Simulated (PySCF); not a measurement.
# C4H6B2O: electronic excitations at several levels of theory, part 2 of 2

PySCF 2.14.0. Atoms count from 0.

## 9. Ultraviolet spectrum: wB97X-D/def2-SVPD

Job settings and geometry (Å):

```
{"job": {"kind": "uv", "xc": "wB97X-D", "basis": "def2-SVPD", "ip": true}, "charge": 0, "multiplicity": 1}
B      3.140281     1.538768     0.360363
O      2.278190     0.604824     0.758491
B      1.402052    -0.331836     1.146111
C      0.123346    -0.575484     0.352573
C     -0.921601    -0.810481    -0.239299
C     -2.124986    -1.109341    -0.930311
C     -3.173081    -0.278108    -1.028625
H      4.023112     1.222495    -0.404822
H      3.012585     2.666292     0.781441
H      1.654086    -0.974409     2.139203
H     -2.174269    -2.102971    -1.392582
H     -4.075464    -0.583637    -1.562505
H     -3.159310     0.716252    -0.575882
```

Level: TDDFT wB97X-D/def2-SVPD, vertical, gas phase, core orbitals frozen in the response.

The log of the run:

```text
coarse grid: 11328 points
cycle   1  E = -280.5168984020  dE =  9.132e-01  |g| = 6.193e-01  |ddm| = 1.120e+01
cycle   2  E = -280.4939269009  dE =  2.297e-02  |g| = 7.677e-01  |ddm| = 1.886e+00
cycle   3  E = -280.6010137121  dE = -1.071e-01  |g| = 6.546e-02  |ddm| = 8.592e-01
cycle   4  E = -280.6020034804  dE = -9.898e-04  |g| = 3.761e-02  |ddm| = 3.013e-01
cycle   5  E = -280.6023470484  dE = -3.436e-04  |g| = 1.517e-02  |ddm| = 9.686e-02
cycle   6  E = -280.6024017574  dE = -5.471e-05  |g| = 2.334e-03  |ddm| = 3.371e-02
cycle   7  E = -280.6024040132  dE = -2.256e-06  |g| = 7.152e-04  |ddm| = 1.430e-02
final grid: 110688 points
cycle   8  E = -280.6536261658  dE = -8.502e-05  |g| = 2.786e-03  |ddm| = 2.727e-01
cycle   9  E = -280.6536276435  dE = -1.478e-06  |g| = 1.633e-03  |ddm| = 2.211e-02
cycle  10  E = -280.6536280259  dE = -3.824e-07  |g| = 1.007e-03  |ddm| = 5.961e-03
cycle  11  E = -280.6536282480  dE = -2.220e-07  |g| = 1.917e-04  |ddm| = 1.755e-03
cycle  12  E = -280.6536282572  dE = -9.251e-09  |g| = 8.356e-05  |ddm| = 6.434e-04
cycle  13  E = -280.6536282590  dE = -1.816e-09  |g| = 2.184e-05  |ddm| = 2.266e-04
cycle  14  E = -280.6536282592  dE = -2.060e-10  |g| = 6.452e-06  |ddm| = 8.551e-05
converged SCF energy = -280.6536282592

Static polarisability (au): isotropic 88.802, principal 60.183 71.392 134.831

Singlet excitations
state   eV       nm        f      main configurations
  1   4.4565    278.2   0.03746   H->L 0.70, H->L+1 0.14
  2   5.2270    237.2   0.01070   H-1->L 0.62, H->L+1 0.23
  3   5.6159    220.8   0.16209   H->L+1 0.38, H-1->L+1 0.29, H->L 0.11
  4   6.1338    202.1   0.00212   H-2->L+2 0.50, H-1->L+2 0.36
  5   6.4504    192.2   0.73690   H-1->L+1 0.39, H-3->L 0.16, H-1->L 0.11
  6   6.6022    187.8   0.19415   H-3->L 0.53, H-3->L+1 0.18, H-1->L+1 0.09
  7   7.0576    175.7   0.00276   H->L+3 0.47, H->L+4 0.17, H->L+2 0.12
  8   7.2695    170.6   0.00465   H->L+2 0.76
  9   7.3358    169.0   0.11703   H-2->L 0.68, H-2->L+1 0.11
 10   7.6673    161.7   0.00463   H-4->L 0.60, H-4->L+1 0.09

Triplet excitations (Tamm-Dancoff, eV): 3.3432 4.4110 4.4349 5.2856
Vertical ionisation energy (delta-SCF) = 9.2072 eV
```

Wall time 1.9 min (1 thread of Arm Neoverse N1, shared host); peak memory 0.9 GiB.

This run: HOMO -9.02 eV, LUMO 0.11 eV; lowest singlet 4.46 eV.

## 10. TDDFT and polarisability: LC-wPBE/def2-SVPD

The job, as its differences from that of step 9:

```diff
@@ -1,2 +1,2 @@
-{"job": {"kind": "uv", "xc": "wB97X-D", "basis": "def2-SVPD", "ip": true}, "charge": 0, "multiplicity": 1}
+{"job": {"kind": "uv", "xc": "LC-wPBE", "basis": "def2-SVPD", "ip": true}, "charge": 0, "multiplicity": 1}
 B      3.140281     1.538768     0.360363
```

Level: TDDFT LC-wPBE/def2-SVPD, vertical, gas phase, core orbitals frozen in the response.

The log of the run:

```text
coarse grid: 11328 points
cycle   1  E = -280.3906855021  dE =  1.018e+00  |g| = 6.098e-01  |ddm| = 1.129e+01
cycle   2  E = -280.3989730167  dE = -8.288e-03  |g| = 6.712e-01  |ddm| = 2.104e+00
cycle   3  E = -280.4791337830  dE = -8.016e-02  |g| = 6.306e-02  |ddm| = 9.690e-01
cycle   4  E = -280.4803734952  dE = -1.240e-03  |g| = 3.227e-02  |ddm| = 5.175e-01
cycle   5  E = -280.4806357481  dE = -2.623e-04  |g| = 1.159e-02  |ddm| = 1.032e-01
cycle   6  E = -280.4806698933  dE = -3.415e-05  |g| = 3.202e-03  |ddm| = 3.279e-02
cycle   7  E = -280.4806739354  dE = -4.042e-06  |g| = 8.190e-04  |ddm| = 1.622e-02
final grid: 110688 points
cycle   8  E = -280.5390698620  dE = -2.481e-05  |g| = 2.898e-03  |ddm| = 1.465e-01
cycle   9  E = -280.5390706508  dE = -7.888e-07  |g| = 2.745e-03  |ddm| = 2.750e-02
cycle  10  E = -280.5390719348  dE = -1.284e-06  |g| = 3.647e-04  |ddm| = 3.783e-03
cycle  11  E = -280.5390719789  dE = -4.415e-08  |g| = 1.411e-04  |ddm| = 1.400e-03
cycle  12  E = -280.5390719906  dE = -1.170e-08  |g| = 3.610e-05  |ddm| = 6.926e-04
cycle  13  E = -280.5390719912  dE = -5.787e-10  |g| = 1.776e-05  |ddm| = 1.627e-04
converged SCF energy = -280.5390719912

Static polarisability (au): isotropic 85.420, principal 58.330 69.315 128.615

Singlet excitations
state   eV       nm        f      main configurations
  1   4.6170    268.5   0.03272   H->L 0.67, H->L+1 0.10, H-1->L 0.09
  2   5.4226    228.6   0.01110   H-1->L 0.55, H->L+1 0.24
  3   5.7907    214.1   0.15534   H->L+1 0.30, H-1->L+1 0.28, H->L 0.11
  4   6.1476    201.7   0.00224   H-2->L+2 0.49, H-1->L+2 0.29, H-2->L+1 0.08
  5   6.6569    186.2   0.34075   H-3->L 0.45, H-1->L+1 0.16, H-3->L+1 0.09
  6   6.8054    182.2   0.62609   H-1->L+1 0.24, H-3->L 0.21, H-3->L+1 0.11
  7   7.5059    165.2   0.00359   H->L+3 0.44, H->L+5 0.20, H->L+4 0.16
  8   7.9585    155.8   0.20140   H-2->L 0.57, H-2->L+1 0.09
  9   8.1357    152.4   0.01116   H-5->L 0.41, H-5->L+1 0.26
 10   8.2200    150.8   0.00439   H->L+2 0.50, H-4->L 0.10

Triplet excitations (Tamm-Dancoff, eV): 3.2150 4.3337 4.4501 5.2826
Vertical ionisation energy (delta-SCF) = 9.3566 eV
```

Wall time 2.7 min (1 thread of Arm Neoverse N1, shared host); peak memory 0.86 GiB.

In short: HOMO -9.82 eV, LUMO 0.53 eV; lowest singlet 4.62 eV.

## 11. TDDFT and polarisability: PBE0/6-31G*

The job, as its differences from that of step 10:

```diff
@@ -1,2 +1,2 @@
-{"job": {"kind": "uv", "xc": "LC-wPBE", "basis": "def2-SVPD", "ip": true}, "charge": 0, "multiplicity": 1}
+{"job": {"kind": "uv", "xc": "PBE0", "basis": "6-31G*"}, "charge": 0, "multiplicity": 1}
 B      3.140281     1.538768     0.360363
```

Method: TDDFT PBE0/6-31G*, vertical, gas phase, core orbitals frozen in the response.

The log of the run:

```text
coarse grid: 11328 points
cycle   1  E = -280.5689647895  dE =  7.891e-01  |g| = 6.036e-01  |ddm| = 3.678e+00
cycle   2  E = -280.4388774887  dE =  1.301e-01  |g| = 1.010e+00  |ddm| = 1.145e+00
cycle   3  E = -280.6408198955  dE = -2.019e-01  |g| = 1.519e-01  |ddm| = 7.709e-01
cycle   4  E = -280.6457109009  dE = -4.891e-03  |g| = 7.174e-02  |ddm| = 1.893e-01
cycle   5  E = -280.6468260435  dE = -1.115e-03  |g| = 3.246e-02  |ddm| = 7.789e-02
cycle   6  E = -280.6470878530  dE = -2.618e-04  |g| = 2.698e-03  |ddm| = 2.732e-02
cycle   7  E = -280.6470896335  dE = -1.780e-06  |g| = 1.030e-03  |ddm| = 3.827e-03
final grid: 110688 points
cycle   8  E = -280.5945802524  dE = -2.206e-05  |g| = 7.111e-03  |ddm| = 2.698e-02
cycle   9  E = -280.5945691308  dE =  1.112e-05  |g| = 1.065e-02  |ddm| = 1.330e-02
cycle  10  E = -280.5945920643  dE = -2.293e-05  |g| = 1.685e-03  |ddm| = 8.015e-03
cycle  11  E = -280.5945926993  dE = -6.350e-07  |g| = 5.941e-04  |ddm| = 1.791e-03
cycle  12  E = -280.5945927854  dE = -8.618e-08  |g| = 1.350e-04  |ddm| = 5.487e-04
cycle  13  E = -280.5945927897  dE = -4.293e-09  |g| = 2.842e-05  |ddm| = 1.342e-04
cycle  14  E = -280.5945927900  dE = -2.156e-10  |g| = 1.067e-05  |ddm| = 3.959e-05
converged SCF energy = -280.5945927900

Static polarisability (au): isotropic 76.021, principal 41.884 57.083 129.096

Singlet excitations
state   eV       nm        f      main configurations
  1   4.2650    290.7   0.03187   H->L 0.77, H->L+1 0.15
  2   5.1144    242.4   0.02384   H-1->L 0.71, H->L+1 0.15
  3   5.5586    223.0   0.10322   H->L+1 0.43, H-1->L+1 0.39
  4   5.9255    209.2   0.00114   H->L+2 0.84
  5   6.1699    201.0   0.01472   H-1->L+2 0.51, H-2->L+2 0.25, H->L+2 0.11
  6   6.3265    196.0   0.77536   H-1->L+1 0.31, H-1->L 0.17, H->L+1 0.13
  7   6.4111    193.4   0.05610   H-3->L 0.68, H-2->L 0.09
  8   6.7576    183.5   0.21275   H-2->L 0.69
  9   7.0638    175.5   0.00553   H-4->L 0.53, H-1->L+2 0.10, H-2->L+2 0.10
 10   7.0922    174.8   0.00781   H-2->L+2 0.42, H-1->L+2 0.23, H-4->L 0.17

Triplet excitations (Tamm-Dancoff, eV): 3.1697 4.1633 4.2133 5.1010
```

It took 17 s on 1 thread of Arm Neoverse N1, shared host; peak memory 0.6 GiB.

In short: HOMO -6.96 eV, LUMO -1.33 eV; lowest singlet 4.26 eV.

## 12. TDDFT and polarisability: PBE0/def2-SVP

The job, as its differences from that of step 11:

```diff
@@ -1,2 +1,2 @@
-{"job": {"kind": "uv", "xc": "PBE0", "basis": "6-31G*"}, "charge": 0, "multiplicity": 1}
+{"job": {"kind": "uv", "xc": "PBE0", "basis": "def2-SVP"}, "charge": 0, "multiplicity": 1}
 B      3.140281     1.538768     0.360363
```

Method: TDDFT PBE0/def2-SVP, vertical, gas phase, core orbitals frozen in the response.

The log of the run:

```text
coarse grid: 11328 points
cycle   1  E = -280.2722414242  dE =  7.364e-01  |g| = 5.825e-01  |ddm| = 4.029e+00
cycle   2  E = -280.1414715955  dE =  1.308e-01  |g| = 9.985e-01  |ddm| = 1.166e+00
cycle   3  E = -280.3388432083  dE = -1.974e-01  |g| = 1.397e-01  |ddm| = 7.755e-01
cycle   4  E = -280.3428718914  dE = -4.029e-03  |g| = 7.109e-02  |ddm| = 1.715e-01
cycle   5  E = -280.3439891954  dE = -1.117e-03  |g| = 3.115e-02  |ddm| = 7.377e-02
cycle   6  E = -280.3442305604  dE = -2.414e-04  |g| = 2.498e-03  |ddm| = 2.857e-02
cycle   7  E = -280.3442320869  dE = -1.527e-06  |g| = 1.007e-03  |ddm| = 4.056e-03
final grid: 110688 points
cycle   8  E = -280.3962269050  dE = -2.452e-05  |g| = 7.486e-03  |ddm| = 2.731e-02
cycle   9  E = -280.3962116065  dE =  1.530e-05  |g| = 1.184e-02  |ddm| = 1.443e-02
cycle  10  E = -280.3962393223  dE = -2.772e-05  |g| = 1.435e-03  |ddm| = 8.842e-03
cycle  11  E = -280.3962397931  dE = -4.708e-07  |g| = 5.449e-04  |ddm| = 1.628e-03
cycle  12  E = -280.3962398655  dE = -7.236e-08  |g| = 1.330e-04  |ddm| = 5.094e-04
cycle  13  E = -280.3962398697  dE = -4.230e-09  |g| = 2.888e-05  |ddm| = 1.278e-04
cycle  14  E = -280.3962398699  dE = -2.242e-10  |g| = 1.082e-05  |ddm| = 4.219e-05
converged SCF energy = -280.3962398699

Static polarisability (au): isotropic 79.757, principal 46.735 60.895 131.643

Singlet excitations
state   eV       nm        f      main configurations
  1   4.2737    290.1   0.03431   H->L 0.76, H->L+1 0.15
  2   5.1027    243.0   0.02454   H-1->L 0.70, H->L+1 0.15
  3   5.5398    223.8   0.11602   H->L+1 0.45, H-1->L+1 0.35, H->L 0.08
  4   5.8276    212.8   0.00281   H->L+2 0.78, H-1->L+2 0.11
  5   6.0350    205.4   0.00976   H-1->L+2 0.48, H-2->L+2 0.22, H->L+2 0.17
  6   6.2380    198.8   0.70872   H-1->L+1 0.31, H-1->L 0.18, H-2->L 0.17
  7   6.3189    196.2   0.03648   H-3->L 0.71, H-2->L 0.10
  8   6.6517    186.4   0.28409   H-2->L 0.64, H-1->L+1 0.09
  9   6.9778    177.7   0.00657   H-2->L+2 0.49, H-1->L+2 0.32, H-2->L+1 0.15
 10   7.0522    175.8   0.00457   H-4->L 0.69, H-4->L+1 0.09

Triplet excitations (Tamm-Dancoff, eV): 3.1745 4.1777 4.2299 5.0960
```

Wall time 21 s (1 thread of Arm Neoverse N1, shared host); peak memory 0.66 GiB.

Key values: HOMO -7.19 eV, LUMO -1.58 eV; lowest singlet 4.27 eV.

## 13. Run by run: electronic excitations

Excitations and ground-state properties, with basis size and wall time:

```
                run  lowest singlet (eV)  brightest (eV)      f  gap (eV)  α (Å³)  μ (D)  functions     time
      LDA/def2-SVPD                 3.87            5.59  0.293      3.61   14.51   1.48        191  2.1 min
      PBE/def2-SVPD                 3.91            5.67  0.349      3.66   14.27   1.50        191  3.1 min
    B3LYP/def2-SVPD                 4.17            6.02  0.675      5.17   13.60   1.46        191  3.2 min
     PBE0/def2-SVPD                 4.26            6.15  0.717      5.58   13.42   1.49        191  2.7 min
BHandHLYP/def2-SVPD                 4.42            6.55  0.887      7.49   12.86   1.46        191  1.8 min
CAM-B3LYP/def2-SVPD                 4.39            6.40  0.752      7.91   13.15   1.44        191  2.9 min
  wB97X-D/def2-SVPD                 4.46            6.45  0.737      9.12   13.16   1.44        191  1.9 min
  LC-wPBE/def2-SVPD                 4.62            6.81  0.626     10.35   12.66   1.41        191  2.7 min
        PBE0/6-31G*                 4.26            6.33  0.775      5.63   11.27   1.57        110     17 s
      PBE0/def2-SVP                 4.27            6.24  0.709      5.62   11.82   1.52        128     21 s
```

## 14. What came out

What follows sums up all 2 parts.

```
                                quantity                        value
                             point group                           C1
    rotational constants (main isotopes)         9.93, 0.92, 0.87 GHz
          lowest singlet (LDA/def2-SVPD)  3.87 eV (320 nm), f = 0.034
brightest single state of those computed  state 8, 5.59 eV, f = 0.293
                          lowest triplet                      3.29 eV
       vertical ionisation energy (ΔSCF)                      9.33 eV
       vertical electron affinity (ΔSCF)                      0.43 eV
             range of the lowest singlet              3.87 to 4.62 eV
```

What this shows: Single values in the summary come from the first sound run of each kind (LDA/def2-SVPD), which need not be the best level. The start of the PBE0/def2-SVP relaxation was shaken at random by about 0.01 Å, so part of the energy gained, and of the first lengths quoted, undoes that. Relaxing lowered the energy by 0.205 eV in 9 steps; the close pair that moved most is B2–C3, from 1.475 to 1.525 Å. The lowest singlet, at 3.87 eV, is HOMO→LUMO 0.77, HOMO→LUMO+1 0.18 and is weak; of the 10 states computed, the strongest absorption comes from state 8 at 5.59 eV (the last state computed absorbs too, and its partners may lie past the list). The lowest triplet lies 0.59 eV below the lowest singlet (triplets in Tamm-Dancoff, singlets in full TDDFT). The orbital energy would give 6.44 eV for ionisation, ΔSCF gives 9.33 eV. The lowest singlet runs from 3.87 eV (LDA/def2-SVPD) to 4.62 eV (LC-wPBE/def2-SVPD), while the orbital gap spans 3.61 to 10.35 eV. The lowest state need not be the same one in every run.
